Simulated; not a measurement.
# A Sn vacancy in zincblende SnC, 63 atoms, charge −4, part 3 of 3

PAW. The steps go on from the part before.

## (5) HSE06 single point

Contents of in.yaml:

```yaml
crystal:
  lattice:
    - [10.067962, 0.000000, 0.000000]
    - [0.000000, 10.067962, 0.000000]
    - [0.000000, 0.000000, 10.067962]
  atoms:
    - { symbol: Sn, position: [0.000292, 0.997826, 0.998088] }
    - { symbol: Sn, position: [0.000824, 0.007575, 0.500555] }
    - { symbol: Sn, position: [0.000824, 0.500293, 0.007838] }
    - { symbol: Sn, position: [0.996331, 0.497649, 0.497911] }
    - { symbol: Sn, position: [0.505849, 0.996422, 0.996684] }
    - { symbol: Sn, position: [0.497736, 0.992482, 0.501993] }
    - { symbol: Sn, position: [0.497736, 0.501730, 0.992744] }
    - { symbol: Sn, position: [0.251790, 0.248706, 0.001924] }
    - { symbol: Sn, position: [0.260922, 0.259117, 0.503365] }
    - { symbol: Sn, position: [0.261322, 0.746432, 0.989934] }
    - { symbol: Sn, position: [0.229598, 0.759288, 0.492994] }
    - { symbol: Sn, position: [0.751899, 0.247846, 0.000648] }
    - { symbol: Sn, position: [0.742014, 0.254658, 0.498019] }
    - { symbol: Sn, position: [0.741239, 0.751481, 0.993950] }
    - { symbol: Sn, position: [0.757575, 0.751125, 0.497987] }
    - { symbol: Sn, position: [0.251790, 0.001661, 0.248968] }
    - { symbol: Sn, position: [0.261322, 0.989672, 0.746694] }
    - { symbol: Sn, position: [0.260922, 0.503103, 0.259379] }
    - { symbol: Sn, position: [0.229598, 0.492731, 0.759550] }
    - { symbol: Sn, position: [0.751899, 0.000386, 0.248108] }
    - { symbol: Sn, position: [0.741239, 0.993688, 0.751743] }
    - { symbol: Sn, position: [0.742014, 0.497756, 0.254920] }
    - { symbol: Sn, position: [0.757575, 0.497724, 0.751387] }
    - { symbol: Sn, position: [0.000536, 0.251163, 0.251426] }
    - { symbol: Sn, position: [0.001435, 0.241286, 0.749529] }
    - { symbol: Sn, position: [0.001435, 0.749266, 0.241548] }
    - { symbol: Sn, position: [0.996043, 0.751608, 0.751871] }
    - { symbol: Sn, position: [0.506786, 0.254341, 0.254603] }
    - { symbol: Sn, position: [0.498032, 0.255636, 0.748500] }
    - { symbol: Sn, position: [0.498032, 0.748237, 0.255898] }
    - { symbol: Sn, position: [0.461621, 0.614880, 0.615142] }
    - { symbol: C, position: [0.124543, 0.124421, 0.124684] }
    - { symbol: C, position: [0.136217, 0.124487, 0.624947] }
    - { symbol: C, position: [0.136217, 0.624685, 0.124749] }
    - { symbol: C, position: [0.115389, 0.624560, 0.624823] }
    - { symbol: C, position: [0.625309, 0.124854, 0.125117] }
    - { symbol: C, position: [0.620650, 0.124473, 0.624589] }
    - { symbol: C, position: [0.620650, 0.624326, 0.124735] }
    - { symbol: C, position: [0.661750, 0.630212, 0.630474] }
    - { symbol: C, position: [0.377700, 0.375083, 0.126334] }
    - { symbol: C, position: [0.371701, 0.391410, 0.636163] }
    - { symbol: C, position: [0.376615, 0.874607, 0.124537] }
    - { symbol: C, position: [0.372589, 0.857829, 0.615108] }
    - { symbol: C, position: [0.874064, 0.375694, 0.127850] }
    - { symbol: C, position: [0.879088, 0.367035, 0.625412] }
    - { symbol: C, position: [0.874121, 0.872343, 0.121084] }
    - { symbol: C, position: [0.878341, 0.881130, 0.624302] }
    - { symbol: C, position: [0.377700, 0.126072, 0.375345] }
    - { symbol: C, position: [0.376615, 0.124274, 0.874870] }
    - { symbol: C, position: [0.371701, 0.635901, 0.391673] }
    - { symbol: C, position: [0.372589, 0.614846, 0.858091] }
    - { symbol: C, position: [0.874064, 0.127588, 0.375956] }
    - { symbol: C, position: [0.874121, 0.120822, 0.872606] }
    - { symbol: C, position: [0.879088, 0.625149, 0.367298] }
    - { symbol: C, position: [0.878341, 0.624040, 0.881392] }
    - { symbol: C, position: [0.128148, 0.375479, 0.375742] }
    - { symbol: C, position: [0.113634, 0.365776, 0.883636] }
    - { symbol: C, position: [0.113634, 0.883374, 0.366038] }
    - { symbol: C, position: [0.128111, 0.873702, 0.873964] }
    - { symbol: C, position: [0.621471, 0.378907, 0.379169] }
    - { symbol: C, position: [0.628732, 0.373914, 0.875226] }
    - { symbol: C, position: [0.628732, 0.874964, 0.374177] }
    - { symbol: C, position: [0.621425, 0.873254, 0.873516] }
  symmetry: { detect: false }
kpoints:
  mp_grid: { grid: [1, 1, 1], shift: [0.25, 0.25, 0.25] }
hamiltonian:
  xc: hse06
total_charge: -4
scf:
  occupations: { method: fermi_dirac, width: 0.01 }
output:
  forces: true
  eigenvalues: true
  populations: true
  charged_corrections: { epsilon: 9 }
  eigenstates: { kpoints: [[0.25, 0.25, 0.25]], e_range: [-6.0, 6.0], localisation: true }
```

Command:

```bash
> dft run in.yaml --threads 8 --pin off --max-ram 118750MiB --runs-dir r --events-out ev --progress --plain --backend cuda --devices 0, --max-vram 170GiB
```

From the report of the run (the log itself wasn't saved):

```csv
item,value
plane waves,20005
k points,1
bands,346
electrons,566
SCF iterations,23
outer exchange loops,3
free energy (eV),-194804.4855
E at zero smearing (eV),-194804.4855
Fermi energy (eV),11.544
largest force (eV/Å),0.274 on atom 31
monopole term (eV),3.607
```

Run time: 18 s. Hardware: 1 × NVIDIA GB200 with 8 threads of Arm Neoverse-V2, shared host; peak host memory 3.6 GiB.

Spacing of the frontier levels at the single k point (¼, ¼, ¼): 1.53 eV (10.778 to 12.311 eV). This point lies off Γ, so the spacing can exceed the gap by much.

Frontier states and how far they spread:

```csv
level (eV),spin,filling,atoms sharing it,main element,its share,largest atom
-0.60,both,2.00,13.9,C,0.83,C43 (0.17)
-0.21,both,2.00,6.2,C,0.85,C60 (0.32)
0.00,both,2.00,4.6,C,0.83,C39 (0.45)
1.53,both,0.00,25.7,Sn,0.50,Sn31 (0.14)
1.99,both,0.00,52.4,Sn,0.58,–
2.10,both,0.00,58.1,Sn,0.58,–
```

## (6) What came out

What follows sums up all 3 parts.

| level | time | top filled to lowest empty (eV) |
| --- | --- | --- |
| PBEsol, relaxation | 3.7 s (GPU) | 1.08 |
| HSE06 | 17 s (GPU) | 1.90 |
| HSE06, at the band's top | 18 s (GPU) | 1.53 |

| quantity | value |
| --- | --- |
| relaxation | 5 recorded steps, 1.32 eV gained |
| largest shift | 0.12 Å (Sn15) |
| barrier forwards, backwards | 2.16, 2.16 eV |
| jump | Sn by 3.41 Å |
| band iterations | 10 |
| top less start by HSE06 | 2.50 eV |

**Reading.** Relaxation gains 1.32 eV, with shifts up to 0.12 Å (Sn15). Part of this undoes the random shake of the start. The PBEsol barrier is 2.16 eV forwards and 2.16 eV back, about 84 times kT at 300 K, without charge corrections. The cell's size and k points aren't converged for it. The top is a first-order saddle. On the same two geometries HSE06 gives 2.50 eV. At the same k points, PBEsol gives a spacing 0.82 eV smaller than the 1.90 eV of HSE06. In a defect cell this spacing can involve defect levels, so it need not be the gap. No spin–orbit coupling is included; with elements this heavy it would shift the edges.
